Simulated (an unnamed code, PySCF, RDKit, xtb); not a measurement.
# C2H5MgSi+: from the formula to a structure

Task: start from the formula C2H5MgSi+ (charge +1), draw up candidate structures, narrow them down in stages, and characterise the one that lies lowest at 298.15 K.

Plan: many cheap relaxations first (GFN2-xTB), then density-functional screening, relaxation at PBE0-D3(BJ)/def2-SVP, vibrations and a final energy. The numbers are computed, not measured.

4 further runs of the same task are left out: 4 set aside as unsound or not needed.

## Step 1: Candidates

A program enumerates the bonding patterns with one Lewis structure each (two rings at most, one unusual centre or charged pair), with their diastereomers. O–O, O–halogen and N–halogen bonds and N–N–N chains are not drawn. That gives 75 candidates.

c014 C=[Si+][CH2][MgH]; c038 [CH2+]/[SiH]=[CH]/[MgH]; c057 [CH2+][CH2][Mg][SiH]; c058 C=[C]([MgH])[SiH2+]; c061 [MgH][Si@@H]1[CH+]C1; c089 C[C@@H]1[Mg][SiH+]1; c093 C/[SiH]=[C+]/[MgH]; c096 C/C=[Si+]/[MgH]; c106 [CH+]=[SiH][CH2][MgH]; c112 [CH2+]C[Si][MgH] (triplet); c114 [CH+]=C[SiH2][MgH]; c115 C/C=[Si+]\[MgH]; c120 [CH2]1[Mg][CH2][SiH+]1; c127 C=[Si]([CH2+])[MgH]; c137 C[Si@@H]1[CH+][Mg]1; c146 C/[Si+]=[CH]/[MgH]; c172 [SiH3][Mg-]1[CH+][CH+]1; c173 [MgH]/[CH]=C\[SiH2+]; c202 [SiH2+][C@@H]1[CH2][Mg]1; c204 [CH+]=[CH][Mg][SiH3]; c208 [MgH][C@@H]1[CH+][SiH2]1; c227 [SiH2+][Mg-]1[CH+][CH2]1; c242 [MgH][Si+]1CC1; c258 [CH2+][CH2][Mg][SiH] (triplet); c272 C[C]([MgH])=[SiH+]; c277 [CH+]=[C]([MgH])[SiH3]; c302 [CH2+][Mg][Si]C; c346 [CH+]=[Si](C)[MgH]; c362 [CH2+][Mg][CH]=[SiH2]; c364 [CH3][Mg-]1[CH+][SiH+]1; c393 C[C+]1[Mg][SiH2]1; c407 [MgH][C@@H]1C[SiH+]1; c425 [MgH][C+]1C[SiH2]1; c460 [CH2+]C[Si][MgH]; c478 [CH2+][Mg][Si]C (triplet); c514 [CH2+][Si@@H]1[CH2][Mg]1; c535 [CH2]1C[SiH+][Mg]1; c541 [CH2+][Mg-]1[CH2][SiH+]1; c570 [CH+]1[CH2][Mg][SiH2]1; c577 [CH3][Mg][C+]=[SiH2]; and 35 more.

Candidates are built by distance geometry, with a force field where one applies, in up to four conformers (letters a to d). 16 starts with atoms placed at random are added, to find patterns that the rules miss.

## Step 2: Search with GFN2-xTB

All 98 starts are relaxed the same way. One of them, c995a (enumerated, embedded by distance geometry and UFF), in full:

Input file start.xyz:

```xyz
9
c995a
C     -0.715874     1.709371     2.430170
C     -2.907750    -0.480324    -0.606919
Mg    -1.665917     0.969368     0.638629
Si    -2.244679     1.091282    -1.483402
H     -0.799064     1.151716     3.328513
H     -0.165340     2.657656     2.395157
H     -3.494465    -1.380986    -0.624786
H     -1.253822     0.651644    -2.491328
H     -3.352999     1.969902    -1.895795
```

Launch:

```bash
$ xtb start.xyz --gfn 2 --opt --chrg 1
```

Log (excerpt; [...] marks lines left out):

```text
* xtb version 6.7.1
[...]
          :  # basis functions                  33          :
[...]
          :  # electrons                        18          :
[...]
          :  Hamiltonian                  GFN2-xTB          :
[...]
          :  net charge                          1          :
          :  unpaired electrons                  0          :
[...]
   *** convergence criteria satisfied after 34 iterations ***
[...]
   *** GEOMETRY OPTIMIZATION CONVERGED AFTER 51 ITERATIONS ***
[...]
   *** convergence criteria satisfied after 4 iterations ***
[...]
         ::                     SUMMARY                     ::
         :::::::::::::::::::::::::::::::::::::::::::::::::::::
         :: total energy              -8.477237844569 Eh    ::
         :: gradient norm              0.000143455859 Eh/a0 ::
         :: HOMO-LUMO gap              0.236138140419 eV    ::
         ::.................................................::
         :: SCC energy                -8.579300751817 Eh    ::
         :: -> isotropic ES            0.117783646764 Eh    ::
         :: -> anisotropic ES         -0.018335400370 Eh    ::
         :: -> anisotropic XC         -0.003952545990 Eh    ::
         :: -> dispersion             -0.003812666298 Eh    ::
         :: repulsion energy           0.102062907248 Eh    ::
         :: add. restraining           0.000000000000 Eh    ::
         :: total charge               1.000000000030 e     ::
         :::::::::::::::::::::::::::::::::::::::::::::::::::::
[...]
         9        1.9794           -0.5143369             -13.9958 (HOMO)
        10        0.0206           -0.5056590             -13.7597 (LUMO)
[...]
          | TOTAL ENERGY               -8.477237844569 Eh   |
          | GRADIENT NORM               0.000143455859 Eh/α |
          | HOMO-LUMO GAP               0.236138140419 eV   |
           -------------------------------------------------
[...]
```

## Step 3: The minima found

97 of the 98 relaxations converged; 38 ended on a minimum already found. 59 distinct structures remain, the lowest 22 here:

```
label             start               SMILES after     spin  energy (kcal/mol)           note
c570a             drawn      [CH2][CH][SiH2][Mg] ‡  singlet                0.0  bonds changed
 c690  random and drawn  [CH2]1[CH2]2[MgH][Si]12 ‡  singlet                0.4               
c845a  drawn and random             C=C[SiH+][MgH]  singlet                0.4               
c757a             drawn       [CH3][CH][Si][MgH] ‡  singlet                0.9  bonds changed
c115a             drawn            C/C=[Si+]\[MgH]  singlet                2.3               
c242a             drawn             [MgH][Si+]1CC1  singlet                3.3               
c869b             drawn             C=C[SiH+][MgH]  singlet                4.5  bonds changed
c535a             drawn         [CH2]1C[SiH+][Mg]1  singlet                6.5               
 c041            random     [CH2][CH2].[Mg][SiH] ‡  singlet                9.2     fell apart
c057a             drawn     [CH2][CH2].[Mg][SiH] ‡  singlet                9.2     fell apart
 c837            random  [MgH]1[CH2]2[Si][CH2]12 ‡  singlet               14.5               
c610a             drawn      [Mg][CH2][CH][SiH2] ‡  singlet               14.6  bonds changed
c089a             drawn        C[C@@H]1[Mg][SiH+]1  singlet               15.4               
c302a             drawn          C[Si+]1[CH2][Mg]1  singlet               17.8  bonds changed
c277a  drawn and random     [SiH3][C]1[CH][MgH]1 ‡  singlet               18.0  bonds changed
c872a             drawn     [SiH3][C]1[CH][MgH]1 ‡  singlet               18.4  bonds changed
 c518            random     [CH3][Mg]1[CH2][Si]1 ‡  singlet               19.8               
c688a             drawn      [CH][CH].[Mg][SiH3] ‡  singlet               20.3     fell apart
c204a             drawn      [CH][CH].[Mg][SiH3] ‡  singlet               20.4     fell apart
c753a             drawn        C=[C]([MgH])[SiH2+]  singlet               22.0  bonds changed
c946a             drawn           C=[Si+][Mg][CH3]  singlet               23.0               
c114a             drawn      [CH][CH][MgH][SiH2] ‡  singlet               26.0  bonds changed
```

‡ marks the bonded skeleton alone, with all bonds drawn single: no Lewis structure was assigned that passes a check against the bond lengths.

GFN2-xTB has no spin polarisation, so it can't rank spin states and is rough for open shells.

## Step 4: Second filter: single points

A choice of the minima (the low ones first, few conformers of a pattern, up to a cap) and the lowest that fell apart get a single point at r2SCAN-D4/def2-SVP on the tight-binding geometry, and one at HF/STO-3G for comparison. The lowest singlets are also tried as triplets at the same geometry (label ending in t). Within 40 kcal/mol but not screened, among others: c946a, c114a, c984a, c227a, c246, c120a, c862a, c765a, c624, c137a and 9 more. The first, c570a:

Input file input.yaml:

```yaml
crystal:
  periodic: [false, false, false]
  atoms:
    - {symbol: C, position_ang: [-1.514866, -0.028782, 0.386093]}
    - {symbol: C, position_ang: [-0.823142, -0.571533, 1.375730]}
    - {symbol: Mg, position_ang: [-3.303549, 0.539621, 2.995671]}
    - {symbol: Si, position_ang: [-3.181593, 0.872188, 0.565686]}
    - {symbol: H, position_ang: [-1.093785, -0.099165, -0.612231]}
    - {symbol: H, position_ang: [0.121699, -1.069968, 1.214326]}
    - {symbol: H, position_ang: [-1.180659, -0.543054, 2.422887]}
    - {symbol: H, position_ang: [-4.272957, 0.173754, -0.171818]}
    - {symbol: H, position_ang: [-3.081544, 2.310215, 0.183758]}
basis:
  gaussian:
    orbitals: def2-SVP
scf:
  lower_state_search: "off"
hamiltonian:
  xc: r2scan
  dispersion: d4
total_charge: 1
```

Launch:

```bash
$ dft run input.yaml --threads 2 --pin off --max-ram 4350MiB --events-out events.jsonl --progress --plain --runs-dir runs
```

Log (excerpt; [...] marks lines left out):

```text
Warning: RAYON_NUM_THREADS=2 ignored (pool sized by the plan → 2); use --threads N
Functional definition: r2SCAN
  name "r2SCAN"
[...]
981 factors; their error is unknown
[...]
mean field -15460.45238710 eV, -568.1611457551 hartree, gradient 7.7e-6 eV, S^2 0.000000; 0 other end points of the search recorded, 0 dependent functions left out
reference -15460.45240074 eV, -568.1611462560 hartree; 21, 21 occupied and 68, 68 virtual orbitals, 981 factors
Total energy: -15460.50024407 eV, -568.1629044661 hartree
Checks for a lower state left out: stability, starts, cluster_reference, orbital_swaps, neighbouring_geometries, increment
```

Run time: 1.8 s. Hardware: 2 threads of Arm Neoverse V2, shared host.

Relative energies in kcal/mol, each column from its lowest structure that stays in one piece:

```
 label                     SMILES     spin  GFN2-xTB  HF/STO-3G  r2SCAN-D4/def2-SVP
 c570a      [CH2][CH][SiH2][Mg] ‡  singlet       0.0        0.0                 0.0
 c302a          C[Si+]1[CH2][Mg]1  singlet      17.8       11.6                10.6
 c610a      [Mg][CH2][CH][SiH2] ‡  singlet      14.6       52.9                13.1
 c089a        C[C@@H]1[Mg][SiH+]1  singlet      15.4       25.6                14.0
 c535a         [CH2]1C[SiH+][Mg]1  singlet       6.5       10.9                18.4
c610at      [Mg][CH2][CH][SiH2] ‡  triplet         –          –                19.1
  c518     [CH3][Mg]1[CH2][Si]1 ‡  singlet      19.8       10.2                19.2
  c837  [MgH]1[CH2]2[Si][CH2]12 ‡  singlet      14.5        7.6                20.4
  c690  [CH2]1[CH2]2[MgH][Si]12 ‡  singlet       0.4       16.1                22.3
 c277a     [SiH3][C]1[CH][MgH]1 ‡  singlet      18.0       12.9                23.1
 c872a     [SiH3][C]1[CH][MgH]1 ‡  singlet      18.4       13.5                24.4
 c242a             [MgH][Si+]1CC1  singlet       3.3       16.3                25.5
 c845a             C=C[SiH+][MgH]  singlet       0.4       24.9                26.3
 c869b             C=C[SiH+][MgH]  singlet       4.5       28.7                28.3
 c757a       [CH3][CH][Si][MgH] ‡  singlet       0.9       39.0                33.9
c302at          C[Si+]1[CH2][Mg]1  triplet         –          –                34.5
 c753a        C=[C]([MgH])[SiH2+]  singlet      22.0       51.4                35.0
 c115a            C/C=[Si+]\[MgH]  singlet       2.3       40.9                36.2
  c041     [CH2][CH2].[Mg][SiH] ‡  singlet       9.2       55.1                37.4
c570at      [CH2][CH][SiH2][Mg] ‡  triplet         –          –                53.2
```

‡ marks the bonded skeleton alone, with all bonds drawn single: no Lewis structure was assigned that passes a check against the bond lengths.

Measured from c570a, GFN2-xTB misplaces c115a by 34 kcal/mol against r2SCAN-D4/def2-SVP, so minima dropped on its energies alone could hide the lowest isomer.

## Step 5: Relaxing the best candidates

6 candidates are relaxed at PBE0-D3(BJ)/def2-SVP (chosen among the lowest in one piece, with other spins of them). The first, c570a:

input.yaml: that of step 4 with these lines changed.

```diff
@@ -15,7 +15,12 @@
     orbitals: def2-SVP
+total_charge: 1
+magnetization:
+  spin_polarized: false
+  initial_magnetization: 0
+hamiltonian:
+  xc: {name: PBE0}
+  dispersion: d3bj
 scf:
-  lower_state_search: "off"
-hamiltonian:
-  xc: r2scan
-  dispersion: d4
-total_charge: 1
+  lower_state_search: off
+relax:
+  f_tol: 0.003
```

Launch:

```bash
$ dft run input.yaml --threads 2 --pin off --max-ram 4350MiB --events-out events.jsonl --progress --plain --runs-dir runs
```

Log:

```text
Warning: RAYON_NUM_THREADS=2 ignored (pool sized by the plan → 2); use --threads N
The last accepted step is kept in runs//last_step.txt (removed where the run ends without a failure and the disk answers)
Functional definition: PBE0
  name "PBE0"
  parameter a = 0.25
  parameter kappa = 0.804
  parameter beta = 0.06672455060314922
  exchange = (1 - a)*pbe_x(kappa = kappa, mu = beta*pi^2/3) + a*exact_x
  correlation = pbe_c(beta = beta)
these checks for a lower state are left out or cut short: stability, starts, cluster_reference, orbital_swaps, neighbouring_geometries, increment
931 factors; integrals over basis functions are off by at most 3.6e-4 eV
mean field evaluation 1: about -15442.2991 eV, gradient 6.2e1 eV
mean field evaluation 2: about -15384.5187 eV, gradient 1.2e2 eV
mean field evaluation 4: about -15454.4280 eV, gradient 4.2e0 eV
mean field evaluation 8: about -15454.5190 eV, gradient 2.7e-1 eV
mean field evaluation 16: about -15454.5193 eV, gradient 1.1e-5 eV
mean field -15454.51927419 eV, -567.9431078772 hartree, gradient 2.1e-6 eV, S^2 0.000000; 0 other end points of the search recorded, 0 dependent functions left out
the calculation of the forces begins
reference -15454.51931041 eV, -567.9431092081 hartree; 21, 21 occupied and 68, 68 virtual orbitals, 931 factors
relax step   1: F+E_penalty+E_count = -15454.74059957 eV  Δ(F+E_penalty+E_count) = +0.000e0 eV  max|allowed force component| = 1.209e0 eV/Å  Δτ_max = 0.0000 Å  (15 SCF iters, accepted)
these checks for a lower state are left out or cut short: stability, starts, cluster_reference, orbital_swaps, neighbouring_geometries, increment
931 factors; integrals over basis functions are off by at most 3.7e-4 eV
mean field -15454.62276738 eV, -567.9469111818 hartree, gradient 2.6e-6 eV, S^2 0.000000; 0 other end points of the search recorded, 0 dependent functions left out
the calculation of the forces begins
reference -15454.62280097 eV, -567.9469124160 hartree; 21, 21 occupied and 68, 68 virtual orbitals, 931 factors
relax step   2: F+E_penalty+E_count = -15454.84325492 eV  Δ(F+E_penalty+E_count) = -1.027e-1 eV  max|allowed force component| = 4.081e-1 eV/Å  Δτ_max = 0.1127 Å  (19 SCF iters, accepted)
these checks for a lower state are left out or cut short: stability, starts, cluster_reference, orbital_swaps, neighbouring_geometries, increment
931 factors; integrals over basis functions are off by at most 3.7e-4 eV
mean field evaluation 32: about -15454.6491 eV, gradient 2.4e-6 eV
mean field -15454.64908521 eV, -567.9478783442 hartree, gradient 2.4e-6 eV, S^2 0.000000; 0 other end points of the search recorded, 0 dependent functions left out
the calculation of the forces begins
reference -15454.64911755 eV, -567.9478795327 hartree; 21, 21 occupied and 68, 68 virtual orbitals, 931 factors
relax step   3: F+E_penalty+E_count = -15454.86742814 eV  Δ(F+E_penalty+E_count) = -2.417e-2 eV  max|allowed force component| = 1.130e-1 eV/Å  Δτ_max = 0.1550 Å  (19 SCF iters, accepted)
[... 5 lines left out ...]
relax step   4: F+E_penalty+E_count = -15454.86888087 eV  Δ(F+E_penalty+E_count) = -1.453e-3 eV  max|allowed force component| = 2.074e-1 eV/Å  Δτ_max = 0.1493 Å  (19 SCF iters, accepted)
[... 5 lines left out ...]
relax step   5: F+E_penalty+E_count = -15454.86877503 eV  Δ(F+E_penalty+E_count) = +1.058e-4 eV  max|allowed force component| = 1.985e-1 eV/Å  Δτ_max = 0.0462 Å  (19 SCF iters, rejected (line search))
[... 5 lines left out ...]
relax step   6: F+E_penalty+E_count = -15454.87354011 eV  Δ(F+E_penalty+E_count) = -4.659e-3 eV  max|allowed force component| = 6.298e-2 eV/Å  Δτ_max = 0.0221 Å  (20 SCF iters, accepted)
[... 5 lines left out ...]
relax step   7: F+E_penalty+E_count = -15454.87425574 eV  Δ(F+E_penalty+E_count) = -7.156e-4 eV  max|allowed force component| = 1.439e-2 eV/Å  Δτ_max = 0.0106 Å  (14 SCF iters, accepted)
[... 6 lines left out ...]
relax step   8: F+E_penalty+E_count = -15454.87429616 eV  Δ(F+E_penalty+E_count) = -4.042e-5 eV  max|allowed force component| = 4.062e-3 eV/Å  Δτ_max = 0.0042 Å  (14 SCF iters, accepted)
these checks for a lower state are left out or cut short: stability, starts, cluster_reference, orbital_swaps, neighbouring_geometries, increment
931 factors; integrals over basis functions are off by at most 3.7e-4 eV
mean field -15454.65889397 eV, -567.9482388095 hartree, gradient 2.1e-6 eV, S^2 0.000000; 0 other end points of the search recorded, 0 dependent functions left out
the calculation of the forces begins
reference -15454.65892626 eV, -567.9482399959 hartree; 21, 21 occupied and 68, 68 virtual orbitals, 931 factors
relax step   9: F+E_penalty+E_count = -15454.87431315 eV  Δ(F+E_penalty+E_count) = -1.699e-5 eV  max|allowed force component| = 2.592e-3 eV/Å  Δτ_max = 0.0069 Å  (14 SCF iters, accepted)
Total energy: -15454.87434543 eV, -567.9561565046 hartree
Atom 0 at    -1.484390    -0.043884     0.372438 Å, force    -0.000205    -0.002592    -0.001111 eV/Å
Atom 1 at    -0.754135    -0.601534     1.342139 Å, force     0.000429     0.000166    -0.000474 eV/Å
Atom 2 at    -3.663291     0.711668     3.104280 Å, force    -0.000208     0.000029     0.000679 eV/Å
Atom 3 at    -3.110187     0.838320     0.538882 Å, force     0.001869    -0.000625     0.000649 eV/Å
Atom 4 at    -1.098975    -0.100006    -0.657483 Å, force    -0.001045     0.001036     0.000167 eV/Å
Atom 5 at     0.198272    -1.100881     1.136861 Å, force    -0.000717     0.000816     0.000985 eV/Å
Atom 6 at    -1.061171    -0.593601     2.397719 Å, force     0.000576    -0.000321     0.000371 eV/Å
Atom 7 at    -4.272219     0.174490    -0.117167 Å, force    -0.000051     0.000089    -0.000794 eV/Å
Atom 8 at    -3.084300     2.298706     0.242433 Å, force    -0.000649     0.001402    -0.000472 eV/Å
Dipole moment:    -0.703625     0.155711     1.385446 e Å
Checks for a lower state left out: stability, starts, cluster_reference, orbital_swaps, neighbouring_geometries, increment
```

It took 14 s on 2 threads of Arm Neoverse V2, shared host.

Energy change by step (eV): 0.0000, -0.1027, -0.1268, -0.1283, -0.1282, -0.1329, -0.1337, -0.1337, -0.1337.

After the run. Bond lengths: C1–C2 1.336 Å, C1–Si4 1.857 Å, Mg3–Si4 2.627 Å, C1–H5 1.101 Å, C2–H6 1.095 Å, C2–H7 1.099 Å, Si4–H8 1.490 Å, Si4–H9 1.490 Å. Some angles: C2–C1–Si4 127.7°, C1–Si4–Mg3 104.4°, C1–C2–H6 122.0°, C1–C2–H7 122.8°, C2–C1–H5 117.8°, Si4–C1–H5 114.5°, C1–Si4–H8 115.6°, C1–Si4–H9 115.6°, Mg3–Si4–H8 104.1°, Mg3–Si4–H9 104.2°.

[end of part 1 of 3]
